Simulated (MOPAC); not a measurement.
# C2H3BrFN (SMILES [H]/N=C(\Br)CF), step by step, part 2 of 2

MOPAC 23.2.5.

## Step 5: Base: a saddle-point search at PM7 (run 4)

job.mop

```
PM7 GNORM=0.1 TS CYCLES=150 AUX(PRECISION=9) THREADS=1
C2H3BrFN ts

N     -1.477106 1    -0.037890 1     0.731667 1
C     -0.260687 1     0.118329 1     0.483035 1
Br     0.986676 1     0.857196 1     1.837092 1
C      0.400363 1    -0.119359 1    -0.787492 1
F      0.825237 1     1.464462 1    -1.332554 1
H     -1.949122 1     0.143803 1     1.597773 1
H      1.298806 1    -0.734473 1    -0.794808 1
H      0.121176 1     0.751253 1    -1.815000 1
```

Launch:

```bash
$ mopac job.mop
```

job.out:

```text
MOPAC v23.2.5
PM7 CALCULATION RESULTS
[...]
 *  GNORM      - EXIT WHEN GRADIENT NORM DROPS BELOW 0.100
[...]
           Empirical Formula: C2 H3 N Br F  =     8 atoms
      MOLECULAR POINT GROUP   :   C1
[...]
 CYCLE:     1 TIME:   0.082 TIME LEFT:  2.00D  GRAD.:    34.302 HEAT:  70.29994
[...]
 CYCLE:    93 TIME:   0.004 TIME LEFT:  2.00D  GRAD.:     0.068 HEAT:  67.30438
[...]
     SCF FIELD WAS ACHIEVED
[...]
          FINAL HEAT OF FORMATION =         67.30438 KCAL/MOL =     281.60151 KJ/MOL
          COSMO AREA              =        117.65 SQUARE ANGSTROMS
          COSMO VOLUME            =        105.17 CUBIC ANGSTROMS
          GRADIENT NORM           =          0.06821          =       0.02412 PER ATOM
          IONIZATION POTENTIAL    =          9.753508 EV
          HOMO LUMO ENERGIES (EV) =         -9.754 -0.647
          NO. OF FILLED LEVELS    =         15
          MOLECULAR WEIGHT        =        139.9548         POINT GROUP:  C1
[...]
                             CARTESIAN COORDINATES
   1    N       -1.328132633    -0.481769919     0.909663572
   2    C       -0.322807190     0.120293252     0.464429471
   3   Br        0.877390440     1.118209710     1.711468728
   4    C        0.035898547     0.281558802    -0.904479578
   5    F        1.370161932     0.893570440    -1.087410689
   6    H       -1.661237013    -0.508852272     1.849634045
   7    H       -0.077157434    -0.534358118    -1.604929609
   8    H        0.733718545     1.622301006    -1.397996162
           Empirical Formula: C2 H3 N Br F  =     8 atoms
      MOLECULAR POINT GROUP   :   C1
[...]
 DIPOLE           X         Y         Z       TOTAL
 POINT-CHG.    -0.086     1.475    -3.225     3.547
 HYBRID         0.953    -0.532     1.233     1.646
 SUM            0.867     0.943    -1.993     2.369
[...]
 * JOB ENDED NORMALLY *
[...]
```

Run time: 0.54 s. Hardware: 1 thread of Arm Neoverse N1, shared host.

The path in brief:

```
step  energy from the first frame kept (eV)  largest force (eV/Å)
   0                                 0.0000                0.9462
   4                                -0.0347                0.4538
   8                                -0.0808                0.6789
  12                                -0.1046                0.3226
  16                                -0.1112                0.3732
  20                                -0.1169                0.0896
  24                                -0.1209                0.1479
  28                                -0.1239                0.1494
  32                                -0.1262                0.0701
  36                                -0.1270                0.0653
  40                                -0.1284                0.0352
  44                                -0.1298                0.0947
  48                                -0.1297                0.1359
  52                                -0.1299                0.0483
  56                                -0.1299                0.0169
  60                                -0.1299                0.0497
  64                                -0.1299                0.0498
  68                                -0.1298                0.1074
  72                                -0.1299                0.0316
  76                                -0.1299                0.0548
  80                                -0.1299                0.0097
  84                                -0.1299                0.0426
  88                                -0.1299                0.0097
  92                                -0.1299                0.0021
```

After the run. Bond lengths: N1–C2 1.254 Å, C2–Br3 1.998 Å, C2–C4 1.424 Å, C4–F5 1.479 Å, N1–H6 0.998 Å, C4–H7 1.081 Å, F5–H8 1.016 Å. Angles: N1–C2–Br3 120.0°, N1–C2–C4 126.7°, Br3–C2–C4 113.1°, C2–C4–F5 113.1°, C2–N1–H6 128.0°, C2–C4–H7 120.7°, F5–C4–H7 109.0°, C4–F5–H8 76.7°.

## Step 6: Base: the harmonic vibrations at PM7 (run 5)

c2h3brfn.mop

```
FORCE THERMO PM7 AUX(PRECISION=6) THREADS=1


N     -1.328133 1    -0.481770 1     0.909664 1
C     -0.322807 1     0.120293 1     0.464429 1
Br     0.877390 1     1.118210 1     1.711469 1
C      0.035899 1     0.281559 1    -0.904480 1
F      1.370162 1     0.893570 1    -1.087411 1
H     -1.661237 1    -0.508852 1     1.849634 1
H     -0.077157 1    -0.534358 1    -1.604930 1
H      0.733719 1     1.622301 1    -1.397996 1
```

Launch:

```bash
$ mopac c2h3brfn.mop
```

c2h3brfn.out:

```text
MOPAC v23.2.5
PM7 CALCULATION RESULTS
[...]
           Empirical Formula: C2 H3 N Br F  =     8 atoms
      MOLECULAR POINT GROUP   :   C1
[...]
 DIPOLE           X         Y         Z       TOTAL
 POINT-CHG.     1.785    -2.564    -1.680     3.547
 HYBRID         0.071     1.202     1.123     1.646
 SUM            1.855    -1.362    -0.557     2.368
          GRADIENT NORM =   0.08681
[...]
         ENERGY IS NOT MEANINGFULL. ZERO POINT ENERGY PRINTED
[...]
 FREQUENCY         -1256.79         C 4 -- H 8         -58.0% (-96.2%)     59.7%
[...]
 FREQUENCY            61.02         C 4 -- H 8         +30.7% (571.7%)     13.5%
[...]
 FREQUENCY          1921.93         N 1 -- C 2         +47.7% ( 94.4%)     95.8%
[...]
 FREQUENCY          2702.72         F 5 -- H 8         +45.5% ( 89.1%)     92.1%
[...]
 FREQUENCY          2721.33         C 4 -- H 7         +70.4% ( 90.9%)     99.7%
[...]
 FREQUENCY          2789.82         N 1 -- H 6         +98.6% ( 99.9%)     99.0%
[...]
           FORCE CONSTANT IN CARTESIAN COORDINATES (Millidynes/A)
    ATOM   CHEMICAL       X               Y               Z
   NUMBER   SYMBOL  FORCE CONSTANT  FORCE CONSTANT  FORCE CONSTANT
      1       N       14.684428        3.944015        0.820273
      2       C       15.373872        5.849340        1.700129
      3      Br        0.931146        2.059611        0.094414
      4       C        4.479696        6.992484        1.781102
      5       F        2.595321        0.900533        2.200298
      6       H        2.407280        2.554244        0.326829
      7       H        0.945664        3.269607        0.992258
      8       H       -0.264921        0.177357        3.574735
[...]
 * JOB ENDED NORMALLY *
[...]
```

Wall time 0.24 s (1 thread of Arm Neoverse N1, shared host).

## Step 7: Base: a reaction path at PM7 (path step 0.1 angstrom) (run 6)

mol.mop

```
PM7 CYCLES=60 X-PRIORITY=0.1 IRC=1* CHARGE=0 AUX(PRECISION=6) THREADS=1
job C2H3BrFN

N     -1.328133 1    -0.481770 1     0.909664 1
C     -0.322807 1     0.120293 1     0.464429 1
Br     0.877390 1     1.118210 1     1.711469 1
C      0.035899 1     0.281559 1    -0.904480 1
F      1.370162 1     0.893570 1    -1.087411 1
H     -1.661237 1    -0.508852 1     1.849634 1
H     -0.077157 1    -0.534358 1    -1.604930 1
H      0.733719 1     1.622301 1    -1.397996 1
```

Launch:

```bash
$ mopac mol.mop
```

mol.out:

```text
MOPAC v23.2.5
PM7 CALCULATION RESULTS
[...]
          CARTESIAN COORDINATES
    NO.       ATOM           X           Y           Z
     1         N         -1.3281     -0.4818      0.9097
     2         C         -0.3228      0.1203      0.4644
     3        Br          0.8774      1.1182      1.7115
     4         C          0.0359      0.2816     -0.9045
     5         F          1.3702      0.8936     -1.0874
     6         H         -1.6612     -0.5089      1.8496
     7         H         -0.0772     -0.5344     -1.6049
     8         H          0.7337      1.6223     -1.3980
           Empirical Formula: C2 H3 N Br F  =     8 atoms
      MOLECULAR POINT GROUP   :   C1
[...]
 DIPOLE           X         Y         Z       TOTAL
 POINT-CHG.     1.785    -2.564    -1.680     3.547
 HYBRID         0.071     1.202     1.123     1.646
 SUM            1.855    -1.362    -0.557     2.368
          GRADIENT NORM =   0.08542
[...]
     POINT   POTENTIAL  +  ENERGY LOST   =   TOTAL      ERROR    REF%   MOVEMENT
       1      67.30438      0.00000         67.30438   0.00000     1   %  0.0000
[...]
     POINT   POTENTIAL  +  ENERGY LOST   =   TOTAL      ERROR    REF%   MOVEMENT
       1      67.30437      0.00000         67.30437   0.00000     1   %  0.0000
[...]
 * JOB ENDED NORMALLY *
[...]
```

Wall time 9 s (1 thread of Arm Neoverse N1, shared host).

Steps, from the record of the run:

```
step  energy from the first frame kept (eV)
   0                                 0.0000
   4                                 0.1843
   8                                 0.2779
  12                                 0.3270
  16                                 0.3574
  20                                 0.3841
  24                                 0.4126
  28                                 0.4480
  32                                 0.4986
  36                                 0.5770
  40                                 0.7015
  44                                 0.8884
  48                                 1.1072
  52                                 1.2284
  56                                 1.2983
  60                                 1.3523
  64                                 0.4156
  68                                -1.1757
  72                                -2.2770
  76                                -2.6854
  80                                -2.7634
  84                                -2.7760
  87                                -2.7769
```

## Step 8: What came out

This closing draws on all 2 parts.

```
                                quantity                   value
               run 1, PM7: dipole moment                  1.67 D
                 run 1, PM7: HOMO energy               -10.55 eV
                 run 1, PM7: LUMO energy                -0.24 eV
               run 1, PM7: HOMO–LUMO gap                10.31 eV
           run 1, PM7: heat of formation          -28.6 kcal/mol
              base, run 2: dipole moment                  3.53 D
                base, run 2: HOMO energy                -9.39 eV
                base, run 2: LUMO energy                -0.50 eV
              base, run 2: HOMO–LUMO gap                 8.89 eV
          base, run 2: heat of formation          -20.9 kcal/mol
               run 3, PM7: dipole moment                  1.60 D
                 run 3, PM7: HOMO energy               -10.17 eV
                 run 3, PM7: LUMO energy                -1.58 eV
               run 3, PM7: HOMO–LUMO gap                 8.59 eV
           run 3, PM7: heat of formation           70.3 kcal/mol
    run 3, PM7: largest force on an atom              0.125 eV/Å
              base, run 4: dipole moment                  2.37 D
                base, run 4: HOMO energy                -9.75 eV
                base, run 4: LUMO energy                -0.65 eV
              base, run 4: HOMO–LUMO gap                 9.11 eV
          base, run 4: heat of formation           67.3 kcal/mol
          base, run 5: heat of formation           67.3 kcal/mol
 base, run 5: lowest harmonic wavenumber  1257i cm⁻¹ (imaginary)
base, run 5: highest harmonic wavenumber               2790 cm⁻¹
          base, run 6: heat of formation           67.3 kcal/mol
```

What this shows: The optimisation (run 1, PM7) took 17 steps and changed the energy by -0.109 eV. The optimisation (base, run 2) took 160 steps and changed the energy by -4.622 eV. Bonds broke or formed on the way. 1 mode is imaginary (lowest 1257i cm⁻¹): a first-order saddle point.
